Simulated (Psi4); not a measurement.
# TlF (SMILES [F][Tl]): MP3/def2-TZVPPD (core potential)

Aim: the energy change on altering one bond length of TlF at MP3/def2-TZVPPD (core potential), from 2 runs. 

The calculation is run with Psi4 1.11.

### Step 1. The molecule

The species is TlF (2 atoms), meant as a singlet with charge 0. SMILES: `[F][Tl]`. The bond length is the measured one.

Bond lengths: F1–Tl2 2.084 Å.

### Step 2. The energy at MP3/def2-TZVPPD (core potential)

Input file ftl.json:

```json
{
 "schema_name": "qcschema_input",
 "schema_version": 1,
 "molecule": {
  "schema_name": "qcschema_molecule",
  "schema_version": 2,
  "symbols": ["F", "Tl"],
  "geometry": [0.0, 0.0, 0.0, 0.0, 0.0, 3.93901694],
  "molecular_charge": 0,
  "molecular_multiplicity": 1,
  "fix_symmetry": "c1"
 },
 "driver": "energy",
 "model": {
  "method": "mp3",
  "basis": "def2-TZVPPD"
 },
 "keywords": {
  "puream": true,
  "e_convergence": 1e-09,
  "d_convergence": 1e-08,
  "scf_type": "pk",
  "num_frozen_docc": 5,
  "mp_type": "conv"
 }
}
```

The run is started by

```console
psi4 --qcschema ftl.json -n 1 --memory 1600MB
```

stdout:

```text
[...]
    !!!  WARNING: ECP capability is in beta. Please check occupations closely.  !!!
[...]
  Running in c1 symmetry.
[...]
  Nuclear repulsion =   47.981514900517290
[...]
  Multiplicity = 1
[...]
  Nalpha       = 15
  Nbeta        = 15
[...]
    Number of basis functions: 96
[...]
   @RHF iter   1:  -270.91536792427229   -1.37759e+00   5.96331e-03 ADIIS/DIIS
[...]
   @RHF iter  11:  -271.04455287380438   -2.42153e-11   6.98917e-09 DIIS
[...]
    Orbital Energies [Eh]
    ---------------------
    Doubly Occupied:
       1A    -26.158219     2A     -5.655459     3A     -3.483979
       4A     -3.483979     5A     -3.475849     6A     -1.425402
       7A     -0.861352     8A     -0.861352     9A     -0.855902
      10A     -0.854194    11A     -0.854194    12A     -0.562083
      13A     -0.513855    14A     -0.513855    15A     -0.387991
[...]
  @RHF Final Energy:  -271.04455287380438
   => Energetics <=
    Nuclear Repulsion Energy =             47.9815149005172898
    One-Electron Energy =                -538.1568084418918261
    Two-Electron Energy =                 219.1307406675701372
    Total Energy =                       -271.0445528738043777
[...]
 Multipole Moments:
 ------------------------------------------------------------------------------------
     Multipole            Electronic (a.u.)      Nuclear  (a.u.)        Total (a.u.)
 ------------------------------------------------------------------------------------
 L = 1.  Multiply by 2.5417464519 to convert [e a0] to [Debye]
 Dipole X            :         -0.0000005            0.0000000           -0.0000005
 Dipole Y            :         -0.0000002            0.0000000           -0.0000002
 Dipole Z            :         27.1250256          -25.4273878            1.6976378
 Magnitude           :                                                    1.6976378
[...]
	SCS-MP2 Total Energy (a.u.)        :  -271.62494806397922
	SOS-MP2 Total Energy (a.u.)        :  -271.60174000281319
[...]
	SOS-PI-MP2 Total Energy (a.u.)     :  -271.64460055119849
[...]
	MP2 Total Energy (a.u.)            :  -271.67136418631117
[...]
	SCS-MP3 Total Energy (a.u.)        :  -271.61458105414681
[...]
	MP3 Total Energy (a.u.)            :  -271.62989614698142
[...]
```

The result, in JSON:

```text
{
 "driver": "energy",
 "model": {
  "method": "mp3",
  "basis": "def2-TZVPPD"
 },
 "success": true,
 "return_result": -271.6298961469814,
 "properties": {
  "calcinfo_nbasis": 96,
  "calcinfo_nmo": 96,
  "calcinfo_nalpha": 15,
  "calcinfo_nbeta": 15,
  "calcinfo_natom": 2,
  "nuclear_repulsion_energy": 47.98151490051729,
  "return_energy": -271.6298961469814,
  "scf_one_electron_energy": -538.1568084418918,
  "scf_two_electron_energy": 219.13074066757014,
  "scf_dipole_moment": [-4.6193286360201857e-07, -2.4549761102490106e-07, 1.6976378120869278],
  "scf_total_energy": -271.0445528738044,
  "scf_iterations": 11,
  "mp2_same_spin_correlation_energy": -0.19820582865381212,
  "mp2_opposite_spin_correlation_energy": -0.4286054838529481,
  "mp2_singles_energy": 0.0,
  "mp2_doubles_energy": -0.6268113125067603,
  "mp2_correlation_energy": -0.6268113125067885,
  "mp2_total_energy": -271.67136418631117
 }
}
```

Run time: 12 s. Hardware: 1 thread of Intel Xeon Platinum 8375C at 2.90GHz (Ice Lake), shared host; peak memory 0.83 GiB.

### Step 3. The distorted shape at the same level

Input file ftl.xyz:

```xyz
2
FTl
F      0.000000     0.000000    -0.625362
Tl     0.000000     0.000000     2.084438
```

Input file ftl_ase.py:

```python
import numpy as np
from ase.calculators.psi4 import Psi4
from ase.io import read

a = read('ftl.xyz')
calc = Psi4(atoms=a, method='mp3', basis='def2-TZVPPD', memory='1600MB', num_threads=1, charge=0, multiplicity=1, label='psi4-calc')
calc.psi4.set_options({'puream': True, 'e_convergence': 1e-09, 'd_convergence': 1e-08, 'scf_type': 'pk', 'num_frozen_docc': 5, 'mp_type': 'conv'})
a.calc = calc

print(f'energy: {a.get_potential_energy():.6f} eV')
```

The run is started by

```console
python ftl_ase.py
```

psi4-calc.dat:

```text
[...]
    !!!  WARNING: ECP capability is in beta. Please check occupations closely.  !!!
[...]
  Running in c1 symmetry.
[...]
  Nuclear repulsion =   36.908440776673551
[...]
  Multiplicity = 1
[...]
  Nalpha       = 15
  Nbeta        = 15
[...]
    Number of basis functions: 96
[...]
   @RHF iter   1:  -270.87056688649744   -1.44143e+00   5.98369e-03 ADIIS/DIIS
[...]
   @RHF iter  11:  -271.00308806132853   -7.19069e-11   9.94174e-09 DIIS
[...]
    Orbital Energies [Eh]
    ---------------------
    Doubly Occupied:
       1A    -26.073762     2A     -5.704729     3A     -3.531619
       4A     -3.531619     5A     -3.526545     6A     -1.316422
       7A     -0.906921     8A     -0.906921     9A     -0.900847
      10A     -0.900847    11A     -0.898977    12A     -0.503311
      13A     -0.421227    14A     -0.421227    15A     -0.402031
[...]
  @RHF Final Energy:  -271.00308806132853
   => Energetics <=
    Nuclear Repulsion Energy =             36.9084407766735509
    One-Electron Energy =                -515.9290461804550887
    Two-Electron Energy =                 208.0175173424529760
    Total Energy =                       -271.0030880613285262
[...]
 Multipole Moments:
 ------------------------------------------------------------------------------------
     Multipole            Electronic (a.u.)      Nuclear  (a.u.)        Total (a.u.)
 ------------------------------------------------------------------------------------
 L = 1.  Multiply by 2.5417464519 to convert [e a0] to [Debye]
 Dipole X            :          0.0000001            0.0000000            0.0000001
 Dipole Y            :         -0.0000002            0.0000000           -0.0000002
 Dipole Z            :         36.6592117          -33.0559774            3.6032342
 Magnitude           :                                                    3.6032342
[...]
	SCS-MP2 Total Energy (a.u.)        :  -271.58748359238342
	SOS-MP2 Total Energy (a.u.)        :  -271.56507666612634
[...]
	SOS-PI-MP2 Total Energy (a.u.)     :  -271.60830655880306
[...]
	MP2 Total Energy (a.u.)            :  -271.63229744489752
[...]
	SCS-MP3 Total Energy (a.u.)        :  -271.57673782174419
[...]
	MP3 Total Energy (a.u.)            :  -271.58931436234064
[...]
```

On the terminal:

```text
energy: -7390.321673 eV
```

Run time: 12 s. Hardware: 1 thread of Intel Xeon Platinum 8375C at 2.90GHz (Ice Lake), shared host; peak memory 0.86 GiB.

### Step 4. What came out

At MP3/def2-TZVPPD (core potential), 5 core orbitals frozen:

| quantity | value |
| --- | --- |
| first shape: total energy | -271.62990 Eh |
| first shape: HOMO energy (Hartree–Fock orbitals) | -10.56 eV |
| first shape: LUMO energy (Hartree–Fock orbitals) | 0.51 eV |
| first shape: HOMO–LUMO gap (Hartree–Fock orbitals) | 11.07 eV |
| first shape: correlation energy (5 core orbitals frozen) | -585.3 mEh |
| distorted shape: total energy | -271.58931 Eh |
| distorted shape: HOMO energy (Hartree–Fock orbitals) | -10.94 eV |
| distorted shape: LUMO energy (Hartree–Fock orbitals) | -0.21 eV |
| distorted shape: HOMO–LUMO gap (Hartree–Fock orbitals) | 10.73 eV |
| distorted shape: correlation energy (5 core orbitals frozen) | -586.2 mEh |
| energy change with the F1–Tl2 bond stretched from 2.084 to 2.710 Å | 1.104 eV |

In words: With the F1–Tl2 bond stretched from 2.084 to 2.710 Å the energy rises by 1.10 eV (25 kcal/mol). The first shape isn't relaxed at this level, so the change isn't measured from a minimum.
